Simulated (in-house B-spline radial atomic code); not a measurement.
# Es⁴⁵⁺: excited configurations in jj coupling

Wanted: excitation energies of Es⁴⁵⁺ as differences of total energies (ΔSCF).

The numbers are computed with in-house B-spline radial atomic code version 1 (Dirac-Hartree-Fock, average of configuration, Fermi nucleus, basis-set limit), except any that are marked as measured or tabulated.

**1. What is computed**

* element: einsteinium (Z = 99)
* charge: +45
* electrons: 54
* configuration: 1s2 2s2 2p6 3s2 3p6 3d10 4s2 4p6 4d10 4f-6 4f+2
* Hamiltonian: Dirac-Coulomb
* nucleus: Fermi, rms radius 5.850 fm

In configurations, a minus sign after the shell means j = l − 1/2 and a plus sign j = l + 1/2; the count of electrons follows.

Settings, as recorded:

```ini
Z = 99
electrons = 54.0
configuration = 1s2 2s2 2p6 3s2 3p6 3d10 4s2 4p6 4d10 4f-6 4f+2
hamiltonian = dirac
method = hf
spin_polarised = False
nucleus = fermi
rms_radius = 5.850476623640732
mass_number = 252
atomic_mass = 252.082979173
speed_of_light = 137.035999084
```

The reference is known from an earlier run: -32726.759721 hartree in all. Up to eight levels, counted from the top:

| orbital | occupation | energy (eV) | <r> (bohr) |
| --- | --- | --- | --- |
| 3d5/2 | 6 | -6267.48 | 0.1275 |
| 4s1/2 | 2 | -3638.57 | 0.2758 |
| 4p1/2 | 2 | -3451.08 | 0.2719 |
| 4p3/2 | 4 | -3049.64 | 0.3042 |
| 4d3/2 | 4 | -2759.38 | 0.2942 |
| 4d5/2 | 6 | -2668.85 | 0.3039 |
| 4f5/2 | 6 | -2309.55 | 0.2785 |
| 4f7/2 | 2 | -2281.43 | 0.2829 |

**2. 1s2 2s2 2p6 3s2 3p6 3d10 4s2 4p6 4d10 4f-2 4f+5 7p-1**

The settings differ from step 1 so:

```diff
@@ -2,3 +2,3 @@
 electrons = 54.0
-configuration = 1s2 2s2 2p6 3s2 3p6 3d10 4s2 4p6 4d10 4f-6 4f+2
+configuration = 1s2 2s2 2p6 3s2 3p6 3d10 4s2 4p6 4d10 4f-2 4f+5 7p-1
 hamiltonian = dirac
```

The program writes no log. Results of the run, from its result record (rounded, main fields):

```text
status: converged
iterations: 8
energy [hartree]: {"total": -32668.8042535, "kinetic": 42026.6183319, "nuclear": -82124.6128606, "coulomb": 7877.42816893, "exact_exchange": -448.237893675}
breit [hartree]: {"gaunt": 54.1452, "retardation": -5.611254, "frequency_dependence": -1.431851}
qed [hartree]: {"self_energy": 46.89293, "uehling": -13.18393, "wichmann_kroll": 0.758435}
recoil [hartree]: 0.03973694
total_with_corrections [hartree]: -32587.1949848
orbitals [hartree, bohr; first row names the columns]:
  - ["name", "occ", "eps", "<r>"]
  - ["1s1/2", 2.0, -5197.6843, 0.012201]
  - ["2s1/2", 2.0, -1064.2602, 0.050287]
  - ["2p1/2", 2.0, -1030.5674, 0.040299]
  - ["2p3/2", 4.0, -826.33034, 0.051487]
  - ["3s1/2", 2.0, -330.06198, 0.13085]
  - ["3p1/2", 2.0, -314.71288, 0.12238]
  - ["3p3/2", 4.0, -265.92186, 0.14194]
  - ["3d3/2", 4.0, -242.31424, 0.12186]
  - ["3d5/2", 6.0, -233.08651, 0.12759]
  - ["4s1/2", 2.0, -135.64365, 0.27491]
  - ["4p1/2", 2.0, -128.4625, 0.271]
  - ["4p3/2", 4.0, -113.98613, 0.30267]
  - ["4d3/2", 4.0, -102.68057, 0.29305]
  - ["4d5/2", 6.0, -100.18785, 0.30174]
  - ["4f5/2", 2.0, -86.637531, 0.27637]
  - ["4f7/2", 5.0, -85.935816, 0.28026]
  - ["7p1/2", 1.0, -29.295234, 1.1623]
sum_r [bohr^k]: {"-1": 829.8101, "1": 11.14026, "2": 4.276329}
energy_minus_base [hartree]: 57.9554676
energy_minus_base_with_corrections [hartree]: 57.8833923
```

Wall time 0.77 s (1 thread, shared host).

energy_minus_base is the energy less that of the reference run.

**3. 1s2 2s2 2p6 3s2 3p6 3d10 4s2 4p6 4d-3 4d+6 4f-4 4f+4 6g+1**

The settings differ from step 2 so:

```diff
@@ -2,3 +2,3 @@
 electrons = 54.0
-configuration = 1s2 2s2 2p6 3s2 3p6 3d10 4s2 4p6 4d10 4f-2 4f+5 7p-1
+configuration = 1s2 2s2 2p6 3s2 3p6 3d10 4s2 4p6 4d-3 4d+6 4f-4 4f+4 6g+1
 hamiltonian = dirac
```

From the record:

```text
status: converged
iterations: 8
energy [hartree]: {"total": -32654.5253455, "kinetic": 42002.4916654, "nuclear": -82102.8961936, "coulomb": 7891.64271012, "exact_exchange": -445.763527479}
breit [hartree]: {"gaunt": 54.03835, "retardation": -5.596004, "frequency_dependence": -1.432664}
qed [hartree]: {"self_energy": 46.88644, "uehling": -13.18323, "wichmann_kroll": 0.7583767}
recoil [hartree]: 0.03973864
total_with_corrections [hartree]: -32573.014337
orbitals [hartree, bohr; first row names the columns]:
  - ["name", "occ", "eps", "<r>"]
  - ["1s1/2", 2.0, -5197.8804, 0.012201]
  - ["2s1/2", 2.0, -1064.2412, 0.050279]
  - ["2p1/2", 2.0, -1030.5587, 0.040292]
  - ["2p3/2", 4.0, -826.31936, 0.051474]
  - ["3s1/2", 2.0, -329.6617, 0.13082]
  - ["3p1/2", 2.0, -314.40636, 0.12238]
  - ["3p3/2", 4.0, -265.46784, 0.14189]
  - ["3d3/2", 4.0, -242.06478, 0.12207]
  - ["3d5/2", 6.0, -232.62046, 0.12748]
  - ["4s1/2", 2.0, -135.19651, 0.27505]
  - ["4p1/2", 2.0, -127.96452, 0.27112]
  - ["4p3/2", 4.0, -113.56112, 0.30292]
  - ["4d3/2", 3.0, -102.56631, 0.29288]
  - ["4d5/2", 6.0, -99.737561, 0.30212]
  - ["4f5/2", 4.0, -86.17944, 0.2766]
  - ["4f7/2", 4.0, -85.492612, 0.28079]
  - ["6g9/2", 1.0, -30.639772, 0.89788]
sum_r [bohr^k]: {"-1": 829.5907, "1": 10.86141, "2": 3.674364}
energy_minus_base [hartree]: 72.2343756
energy_minus_base_with_corrections [hartree]: 72.0640401
```

Run time: 0.87 s. Hardware: 1 thread, shared host.

**4. 1s2 2s2 2p6 3s2 3p6 3d10 4s2 4p6 4d10 4f-3 4f+4 7d+1**

The settings differ from step 3 so:

```diff
@@ -2,3 +2,3 @@
 electrons = 54.0
-configuration = 1s2 2s2 2p6 3s2 3p6 3d10 4s2 4p6 4d-3 4d+6 4f-4 4f+4 6g+1
+configuration = 1s2 2s2 2p6 3s2 3p6 3d10 4s2 4p6 4d10 4f-3 4f+4 7d+1
 hamiltonian = dirac
```

From the record:

```text
status: converged
iterations: 8
energy [hartree]: {"total": -32666.1400049, "kinetic": 42020.1368983, "nuclear": -82113.1671133, "coulomb": 7874.51846382, "exact_exchange": -447.628253697}
breit [hartree]: {"gaunt": 54.1409, "retardation": -5.60975, "frequency_dependence": -1.432465}
qed [hartree]: {"self_energy": 46.88643, "uehling": -13.18246, "wichmann_kroll": 0.7583338}
recoil [hartree]: 0.03974228
total_with_corrections [hartree]: -32584.5392743
orbitals [hartree, bohr; first row names the columns]:
  - ["name", "occ", "eps", "<r>"]
  - ["1s1/2", 2.0, -5197.7675, 0.012201]
  - ["2s1/2", 2.0, -1064.2906, 0.050287]
  - ["2p1/2", 2.0, -1030.5943, 0.0403]
  - ["2p3/2", 4.0, -826.36133, 0.051486]
  - ["3s1/2", 2.0, -330.09293, 0.13086]
  - ["3p1/2", 2.0, -314.78987, 0.12241]
  - ["3p3/2", 4.0, -265.92079, 0.14193]
  - ["3d3/2", 4.0, -242.45011, 0.12192]
  - ["3d5/2", 6.0, -233.0415, 0.12755]
  - ["4s1/2", 2.0, -135.69698, 0.27493]
  - ["4p1/2", 2.0, -128.59045, 0.27102]
  - ["4p3/2", 4.0, -114.00878, 0.30272]
  - ["4d3/2", 4.0, -102.88226, 0.29293]
  - ["4d5/2", 6.0, -100.15375, 0.30186]
  - ["4f5/2", 3.0, -86.747124, 0.27635]
  - ["4f7/2", 4.0, -85.95087, 0.28036]
  - ["7d5/2", 1.0, -25.895041, 1.2741]
sum_r [bohr^k]: {"-1": 829.6944, "1": 11.24898, "2": 4.586411}
energy_minus_base [hartree]: 60.6197163
energy_minus_base_with_corrections [hartree]: 60.5391028
```

It took 0.83 s on 1 thread, shared host.

Radial density 4πr²n(r) and radial functions P(r) = rR(r):

| r (bohr) | 4πr²n | 4f7/2 | 7d5/2 |
| --- | --- | --- | --- |
| 0.00137 | 49.60 | 0.0000 | 0.0000 |
| 0.00210 | 77.84 | 0.0000 | 0.0002 |
| 0.00321 | 112.7 | 0.0000 | 0.0005 |
| 0.00492 | 145.7 | 0.0000 | 0.0017 |
| 0.00753 | 160.4 | 0.0002 | 0.0053 |
| 0.0115 | 149.0 | 0.0010 | 0.0160 |
| 0.0176 | 139.4 | 0.0046 | 0.0454 |
| 0.0270 | 171.8 | 0.0198 | 0.1163 |
| 0.0413 | 192.8 | 0.0774 | 0.2494 |
| 0.0632 | 159.0 | 0.2610 | 0.4012 |
| 0.0967 | 185.1 | 0.7147 | 0.3484 |
| 0.148 | 138.7 | 1.4659 | -0.1525 |
| 0.227 | 109.8 | 2.0166 | -0.5305 |
| 0.347 | 79.82 | 1.5889 | 0.2853 |
| 0.531 | 8.109 | 0.5619 | 0.3899 |
| 0.813 | 0.7188 | 0.0575 | -0.8171 |
| 1.24 | 0.9808 | 0.0009 | 0.9903 |
| 1.90 | 0.2517 | 0.0000 | 0.5016 |
| 2.91 | 8.760e-05 | 0.0000 | 0.0094 |
| 4.46 | 1.326e-10 | 0.0000 | 0.0000 |

Clear maxima of the radial density (full grid of the record): 0.0075, 0.041, 0.097, 0.28, 1.5 bohr.

**5. Run with 1s2 2s2 2p6 3s2 3p6 3d10 4s2 4p6 4d-3 4d+6 4f-4 4f+4 6d+1**

The settings differ from step 4 so:

```diff
@@ -2,3 +2,3 @@
 electrons = 54.0
-configuration = 1s2 2s2 2p6 3s2 3p6 3d10 4s2 4p6 4d10 4f-3 4f+4 7d+1
+configuration = 1s2 2s2 2p6 3s2 3p6 3d10 4s2 4p6 4d-3 4d+6 4f-4 4f+4 6d+1
 hamiltonian = dirac
```

From the record:

```text
status: converged
iterations: 8
energy [hartree]: {"total": -32660.3897804, "kinetic": 42008.5883804, "nuclear": -82116.98053, "coulomb": 7893.79018117, "exact_exchange": -445.787811931}
breit [hartree]: {"gaunt": 54.05847, "retardation": -5.599867, "frequency_dependence": -1.432868}
qed [hartree]: {"self_energy": 46.88659, "uehling": -13.18298, "wichmann_kroll": 0.7583627}
recoil [hartree]: 0.0397236
total_with_corrections [hartree]: -32578.8623569
orbitals [hartree, bohr; first row names the columns]:
  - ["name", "occ", "eps", "<r>"]
  - ["1s1/2", 2.0, -5197.7344, 0.012201]
  - ["2s1/2", 2.0, -1064.1139, 0.05028]
  - ["2p1/2", 2.0, -1030.42, 0.040292]
  - ["2p3/2", 4.0, -826.19765, 0.051476]
  - ["3s1/2", 2.0, -329.60858, 0.13084]
  - ["3p1/2", 2.0, -314.34516, 0.1224]
  - ["3p3/2", 4.0, -265.42368, 0.14191]
  - ["3d3/2", 4.0, -242.00006, 0.12209]
  - ["3d5/2", 6.0, -232.56777, 0.1275]
  - ["4s1/2", 2.0, -135.20531, 0.27507]
  - ["4p1/2", 2.0, -127.9725, 0.27115]
  - ["4p3/2", 4.0, -113.56915, 0.30294]
  - ["4d3/2", 3.0, -102.57496, 0.29291]
  - ["4d5/2", 6.0, -99.746154, 0.30211]
  - ["4f5/2", 4.0, -86.189408, 0.27665]
  - ["4f7/2", 4.0, -85.48867, 0.28082]
  - ["6d5/2", 1.0, -36.504752, 0.88848]
sum_r [bohr^k]: {"-1": 829.733, "1": 10.85294, "2": 3.646264}
energy_minus_base [hartree]: 66.3699408
energy_minus_base_with_corrections [hartree]: 66.2160202
```

It took 0.79 s on 1 thread, shared host.

**6. The excitation energies**

| net move | configuration | energy above the reference (eV) | with Breit, QED, recoil (eV) | largest <r> (bohr) |
| --- | --- | --- | --- | --- |
| 4×4f5/2 → 3×4f7/2, 7p1/2 | 1s2 2s2 2p6 3s2 3p6 3d10 4s2 4p6 4d10 4f-2 4f+5 7p-1 | 1577.05 | 1575.09 | 1.16 |
| 3×4f5/2 → 2×4f7/2, 7d5/2 | 1s2 2s2 2p6 3s2 3p6 3d10 4s2 4p6 4d10 4f-3 4f+4 7d+1 | 1649.55 | 1647.35 | 1.27 |
| 4d3/2, 2×4f5/2 → 2×4f7/2, 6d5/2 | 1s2 2s2 2p6 3s2 3p6 3d10 4s2 4p6 4d-3 4d+6 4f-4 4f+4 6d+1 | 1806.02 | 1801.83 | 0.888 |
| 4d3/2, 2×4f5/2 → 2×4f7/2, 6g9/2 | 1s2 2s2 2p6 3s2 3p6 3d10 4s2 4p6 4d-3 4d+6 4f-4 4f+4 6g+1 | 1965.60 | 1960.96 | 0.898 |

**Reading.** The lowest of them is 4×4f5/2 → 3×4f7/2, 7p1/2 at 1577.05 eV and the highest 4d3/2, 2×4f5/2 → 2×4f7/2, 6g9/2 at 1965.60 eV. These are averages over configurations, without correlation, not spectroscopic levels.
